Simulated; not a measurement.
# C18H12 (tet): levels of theory

Aim: for C18H12 (tet), compare levels of theory; the runs are relaxing the atoms and single point.


2 further runs of the same task are left out: 2 that didn't finish.

## Step 1: The system as given

Bond lengths (14 of 33 bonds, heavy atoms first): C1–C2 1.400 Å, C2–C3 1.413 Å, C3–C4 1.398 Å, C4–C5 1.400 Å, C5–C6 1.384 Å, C6–C7 1.420 Å, C7–C8 1.406 Å, C8–C9 1.410 Å, C9–C10 1.403 Å, C10–C11 1.420 Å, C11–C12 1.393 Å, C8–C13 1.385 Å, C12–C13 1.409 Å, C13–C14 1.395 Å. Angles (14 of 54 angles, heavy atoms first): C1–C2–C3 118.2°, C2–C1–C18 121.8°, C2–C3–C4 121.3°, C3–C4–C5 123.0°, C3–C4–C17 118.3°, C5–C4–C17 118.6°, C4–C5–C6 123.3°, C5–C6–C7 122.0°, C5–C6–C15 118.8°, C7–C6–C15 119.1°, C6–C7–C8 120.4°, C7–C8–C9 119.4°, C7–C8–C13 120.1°, C9–C8–C13 120.4°.

Coordinates:

```xyz
30

C    -4.8252    0.9281   -0.2970
C    -4.9312   -0.4636   -0.1832
C    -3.7409   -1.2177   -0.0819
C    -2.4871   -0.5991   -0.0917
C    -1.2843   -1.3101   -0.0022
C    -0.0392   -0.7065   -0.0373
C     1.1638   -1.4543    0.0642
C     2.4098   -0.8033    0.0594
C     3.5907   -1.5669    0.1612
C     4.8415   -0.9314    0.1322
C     4.9201    0.4806    0.0037
C     3.7338    1.2034   -0.1062
C     2.4731    0.5757   -0.0517
C     1.2918    1.3109   -0.1543
C     0.0316    0.6836   -0.1477
C    -1.1599    1.4346   -0.2393
C    -2.4343    0.8155   -0.2104
C    -3.5924    1.5709   -0.3072
H    -5.7399    1.4991   -0.3661
H    -5.8974   -0.9643   -0.1826
H    -3.8045   -2.2793    0.0085
H    -1.3301   -2.4170    0.0914
H     1.1015   -2.5371    0.1731
H     3.5865   -2.6532    0.2571
H     5.7533   -1.4926    0.2159
H     5.8855    0.9647    0.0025
H     3.8010    2.3066   -0.1876
H     1.3502    2.4164   -0.2618
H    -1.0985    2.5381   -0.3325
H    -3.5760    2.6138   -0.4213
```

## Step 2: Relaxing the atoms: C18H12 (tet), charge +1

The input, input.yaml:

```yaml
crystal:
  periodic: [false, false, false]
  atoms:
    - { symbol: C, position_ang: [-4.82519372, 0.9281251, -0.29703503] }
    - { symbol: C, position_ang: [-4.93123493, -0.46357388, -0.18315759] }
    - { symbol: C, position_ang: [-3.74085741, -1.21769001, -0.08188818] }
    - { symbol: C, position_ang: [-2.48707218, -0.59906865, -0.09166378] }
    - { symbol: C, position_ang: [-1.28425682, -1.31006427, -0.00218966] }
    - { symbol: C, position_ang: [-0.03924677, -0.7064536, -0.03727477] }
    - { symbol: C, position_ang: [1.16379367, -1.45430068, 0.06424953] }
    - { symbol: C, position_ang: [2.4097535, -0.80331852, 0.05944716] }
    - { symbol: C, position_ang: [3.59065215, -1.56691993, 0.16117245] }
    - { symbol: C, position_ang: [4.84147487, -0.93144836, 0.13220969] }
    - { symbol: C, position_ang: [4.92005056, 0.48056111, 0.00367877] }
    - { symbol: C, position_ang: [3.73376583, 1.20338234, -0.10623083] }
    - { symbol: C, position_ang: [2.47306208, 0.57569124, -0.05174022] }
    - { symbol: C, position_ang: [1.29175086, 1.31092715, -0.15433325] }
    - { symbol: C, position_ang: [0.03163729, 0.68356859, -0.1476565] }
    - { symbol: C, position_ang: [-1.15985594, 1.43455118, -0.23929286] }
    - { symbol: C, position_ang: [-2.43429258, 0.81550238, -0.21043817] }
    - { symbol: C, position_ang: [-3.59236202, 1.57087187, -0.30721609] }
    - { symbol: H, position_ang: [-5.73994457, 1.49912699, -0.36612167] }
    - { symbol: H, position_ang: [-5.8973789, -0.96425885, -0.18263472] }
    - { symbol: H, position_ang: [-3.80445852, -2.27931262, 0.00845585] }
    - { symbol: H, position_ang: [-1.33011355, -2.41703728, 0.09141617] }
    - { symbol: H, position_ang: [1.10152946, -2.53710195, 0.17309947] }
    - { symbol: H, position_ang: [3.58650978, -2.65320931, 0.25710338] }
    - { symbol: H, position_ang: [5.75327493, -1.49261373, 0.21592788] }
    - { symbol: H, position_ang: [5.88553216, 0.96466163, 0.00249087] }
    - { symbol: H, position_ang: [3.80097236, 2.30656663, -0.18762669] }
    - { symbol: H, position_ang: [1.35024563, 2.41643077, -0.26178912] }
    - { symbol: H, position_ang: [-1.09854937, 2.53813882, -0.33246104] }
    - { symbol: H, position_ang: [-3.57601657, 2.61380262, -0.42132841] }
magnetization:
  spin_polarized: true
  initial_magnetization: 1
total_charge: 1
basis:
  gaussian: { orbitals: def2-SVP }
hamiltonian:
  xc: { name: B3LYP }
relax:
  f_tol: 0.015
  max_steps: 80
output:
  orbitals: {}
```

Launch:

```
> dft run input.yaml --threads 4 --pin off --max-ram 10240MiB --backend cpu --events-out ev --progress --plain --runs-dir out
```

Log:

```text
Warning: RAYON_NUM_THREADS=4 ignored (pool sized by the plan → 4); use --threads N
The last accepted step is kept in <dir> (removed where the run ends without a failure and the disk answers)
Engine: dft, aarch64-unknown-linux-gnu
Functional definition: B3LYP
  parameter a0 = 0.2
  parameter ax = 0.72
  parameter ac = 0.81
  exchange = (1 - a0 - ax)*slater_x + ax*b88_x + a0*exact_x
  correlation = (1 - ac)*vwn_rpa_c + ac*lyp_c
3682 factors; integrals over basis functions are off by at most 4.2e-4 eV
mean field evaluation 1: about -18822.7081 eV, gradient 5.7e1 eV
mean field evaluation 2: about -18822.4824 eV, gradient 6.0e1 eV
mean field evaluation 4: about -18841.4527 eV, gradient 5.2e0 eV
mean field evaluation 8: about -18841.6954 eV, gradient 6.6e-1 eV
mean field evaluation 16: about -18841.6984 eV, gradient 1.4e-3 eV
mean field -18841.69835153 eV, -692.4196430568 hartree, gradient 6.7e-5 eV, S^2 0.765840; 2 other end points of the search recorded, 0 dependent functions left out
the calculation of the forces begins
reference -18841.69874775 eV, -692.4196576176 hartree; 60, 59 occupied and 252, 253 virtual orbitals, 3682 factors
relax step   1: F+E_penalty+E_count = -18841.69835153 eV  Δ(F+E_penalty+E_count) = +0.000e0 eV  max|allowed force component| = 2.836e0 eV/Å  Δτ_max = 0.0000 Å  (51 SCF iters, accepted)
these checks for a lower state are left out or cut short: starts, cluster_reference, orbital_swaps, neighbouring_geometries, increment
3682 factors; integrals over basis functions are off by at most 4.2e-4 eV
mean field evaluation 32: about -18842.0468 eV, gradient 2.1e-1 eV
mean field -18842.04720382 eV, -692.4324631419 hartree, gradient 2.5e-5 eV, S^2 0.766294; 0 other end points of the search recorded, 0 dependent functions left out
the calculation of the forces begins
reference -18842.04760243 eV, -692.4324777907 hartree; 60, 59 occupied and 252, 253 virtual orbitals, 3682 factors
relax step   2: F+E_penalty+E_count = -18842.04720382 eV  Δ(F+E_penalty+E_count) = -3.489e-1 eV  max|allowed force component| = 1.074e0 eV/Å  Δτ_max = 0.0473 Å  (44 SCF iters, accepted)
these checks for a lower state are left out or cut short: starts, cluster_reference, orbital_swaps, neighbouring_geometries, increment
3682 factors; integrals over basis functions are off by at most 4.2e-4 eV
mean field -18842.10150764 eV, -692.4344587706 hartree, gradient 2.2e-5 eV, S^2 0.766356; 0 other end points of the search recorded, 0 dependent functions left out
the calculation of the forces begins
reference -18842.10190686 eV, -692.4344734417 hartree; 60, 59 occupied and 252, 253 virtual orbitals, 3682 factors
relax step   3: F+E_penalty+E_count = -18842.10150764 eV  Δ(F+E_penalty+E_count) = -5.430e-2 eV  max|allowed force component| = 2.712e-2 eV/Å  Δτ_max = 0.0209 Å  (44 SCF iters, accepted)
these checks for a lower state are left out or cut short: starts, cluster_reference, orbital_swaps, neighbouring_geometries, increment
3682 factors; integrals over basis functions are off by at most 4.2e-4 eV
mean field -18842.10166452 eV, -692.4344645360 hartree, gradient 1.9e-5 eV, S^2 0.766373; 0 other end points of the search recorded, 0 dependent functions left out
the calculation of the forces begins
reference -18842.10206373 eV, -692.4344792065 hartree; 60, 59 occupied and 252, 253 virtual orbitals, 3682 factors
relax step   4: F+E_penalty+E_count = -18842.10166452 eV  Δ(F+E_penalty+E_count) = -1.569e-4 eV  max|allowed force component| = 2.886e-3 eV/Å  Δτ_max = 0.0052 Å  (36 SCF iters, accepted)
3682 factors; integrals over basis functions are off by at most 4.2e-4 eV
mean field evaluation 64: about -18842.1017 eV, gradient 9.8e-3 eV
mean field -18842.10166452 eV, -692.4344645360 hartree, gradient 1.9e-5 eV, S^2 0.766373; 1 other end points of the search recorded, 0 dependent functions left out
the calculation of the forces begins
reference -18842.10206373 eV, -692.4344792065 hartree; 60, 59 occupied and 252, 253 virtual orbitals, 3682 factors
Total energy: -18842.10206373 eV, -692.4344792065 hartree
Atom 0 at    -4.856023     0.930125    -0.300859 Å, force    -0.001117     0.001434    -0.000767 eV/Å
Atom 1 at    -4.925549    -0.478773    -0.180506 Å, force     0.001224     0.000768    -0.000129 eV/Å
Atom 2 at    -3.769471    -1.234444    -0.081858 Å, force    -0.000284     0.000352     0.000638 eV/Å
Atom 3 at    -2.494248    -0.607407    -0.099753 Å, force     0.000808    -0.000560    -0.002251 eV/Å
Atom 4 at    -1.298936    -1.348082    -0.001053 Å, force    -0.000402    -0.000785     0.000092 eV/Å
Atom 5 at    -0.035891    -0.724737    -0.019481 Å, force    -0.001361    -0.000655     0.000395 eV/Å
Atom 6 at     1.159952    -1.462574     0.079331 Å, force    -0.000225    -0.000405    -0.000089 eV/Å
Atom 7 at     2.422662    -0.836302     0.059574 Å, force     0.001259     0.000418    -0.002886 eV/Å
Atom 8 at     3.630499    -1.578646     0.158434 Å, force     0.001165     0.000589    -0.000354 eV/Å
Atom 9 at     4.855651    -0.933867     0.134121 Å, force     0.000112     0.000306    -0.000480 eV/Å
Atom 10 at     4.925194     0.474749     0.010187 Å, force    -0.000193    -0.001411     0.002225 eV/Å
Atom 11 at     3.769085     1.230486    -0.087442 Å, force    -0.000513     0.000059    -0.001216 eV/Å
Atom 12 at     2.493698     0.603831    -0.066039 Å, force     0.002013     0.000666     0.001128 eV/Å
Atom 13 at     1.298427     1.344648    -0.163993 Å, force    -0.000308    -0.000022     0.000591 eV/Å
Atom 14 at     0.035383     0.721296    -0.144211 Å, force     0.001461     0.001946    -0.000518 eV/Å
Atom 15 at    -1.160463     1.459194    -0.242326 Å, force    -0.001280     0.000115     0.000511 eV/Å
Atom 16 at    -2.423217     0.832891    -0.223257 Å, force     0.000845     0.000469     0.001969 eV/Å
Atom 17 at    -3.630989     1.575271    -0.321935 Å, force    -0.002705    -0.000826    -0.000186 eV/Å
Atom 18 at    -5.778185     1.510368    -0.377851 Å, force    -0.000380    -0.000705     0.001147 eV/Å
Atom 19 at    -5.900593    -0.970745    -0.165569 Å, force    -0.000230     0.000422    -0.000539 eV/Å
Atom 20 at    -3.827381    -2.321610     0.010688 Å, force     0.000058     0.000517     0.000751 eV/Å
Atom 21 at    -1.354780    -2.436109     0.092130 Å, force    -0.000173    -0.000069     0.000642 eV/Å
Atom 22 at     1.108436    -2.550753     0.173566 Å, force    -0.000020     0.001008     0.000223 eV/Å
Atom 23 at     3.581457    -2.666028     0.253574 Å, force    -0.000788     0.000664     0.000542 eV/Å
Atom 24 at     5.777853    -1.514082     0.210898 Å, force     0.000011     0.000567    -0.001059 eV/Å
Atom 25 at     5.900339     0.966439    -0.008116 Å, force    -0.000320    -0.000362     0.001174 eV/Å
Atom 26 at     3.827088     2.317432    -0.182447 Å, force    -0.000027    -0.000303    -0.000024 eV/Å
Atom 27 at     1.354217     2.432653    -0.257994 Å, force     0.000441    -0.001668    -0.000497 eV/Å
Atom 28 at    -1.108925     2.547433    -0.335941 Å, force    -0.000178    -0.001271    -0.000071 eV/Å
Atom 29 at    -3.582118     2.662879    -0.414697 Å, force     0.001107    -0.001259    -0.000964 eV/Å
Dipole moment:     0.000029    -0.000042    -0.000537 e Å
```

It took 3.8 min on 4 threads of Arm Neoverse V1, shared host; peak memory 2.7 GiB.

The steps of the relaxation:

```csv
step,energy from step 1 (eV),largest force component (eV/Å)
1,0.0000,2.8361
2,-0.3489,1.0738
3,-0.4032,0.0271
4,-0.4033,0.0029
```

Step 1 is the start.

Before: Bond lengths (14 of 33 bonds, heavy atoms first): C1–C2 1.400 Å, C2–C3 1.413 Å, C3–C4 1.398 Å, C4–C5 1.400 Å, C5–C6 1.384 Å, C6–C7 1.420 Å, C7–C8 1.406 Å, C8–C9 1.410 Å, C9–C10 1.403 Å, C10–C11 1.420 Å, C11–C12 1.393 Å, C8–C13 1.385 Å, C12–C13 1.409 Å, C13–C14 1.395 Å. Angles (14 of 54 angles, heavy atoms first): C1–C2–C3 118.2°, C2–C1–C18 121.8°, C2–C3–C4 121.3°, C3–C4–C5 123.0°, C3–C4–C17 118.3°, C5–C4–C17 118.6°, C4–C5–C6 123.3°, C5–C6–C7 122.0°, C5–C6–C15 118.8°, C7–C6–C15 119.1°, C6–C7–C8 120.4°, C7–C8–C9 119.4°, C7–C8–C13 120.1°, C9–C8–C13 120.4°.

After: Bond lengths (14 of 33 bonds, heavy atoms first): C1–C2 1.416 Å, C2–C3 1.385 Å, C3–C4 1.421 Å, C4–C5 1.410 Å, C5–C6 1.409 Å, C6–C7 1.409 Å, C7–C8 1.410 Å, C8–C9 1.421 Å, C9–C10 1.385 Å, C10–C11 1.416 Å, C11–C12 1.385 Å, C8–C13 1.447 Å, C12–C13 1.421 Å, C13–C14 1.410 Å. Angles (14 of 54 angles, heavy atoms first): C1–C2–C3 120.5°, C2–C1–C18 120.6°, C2–C3–C4 120.5°, C3–C4–C5 121.9°, C3–C4–C17 119.0°, C5–C4–C17 119.2°, C4–C5–C6 121.8°, C5–C6–C7 121.9°, C5–C6–C15 119.0°, C7–C6–C15 119.1°, C6–C7–C8 121.8°, C7–C8–C9 121.9°, C7–C8–C13 119.2°, C9–C8–C13 119.0°.

(Continued in part 2 of 2.)
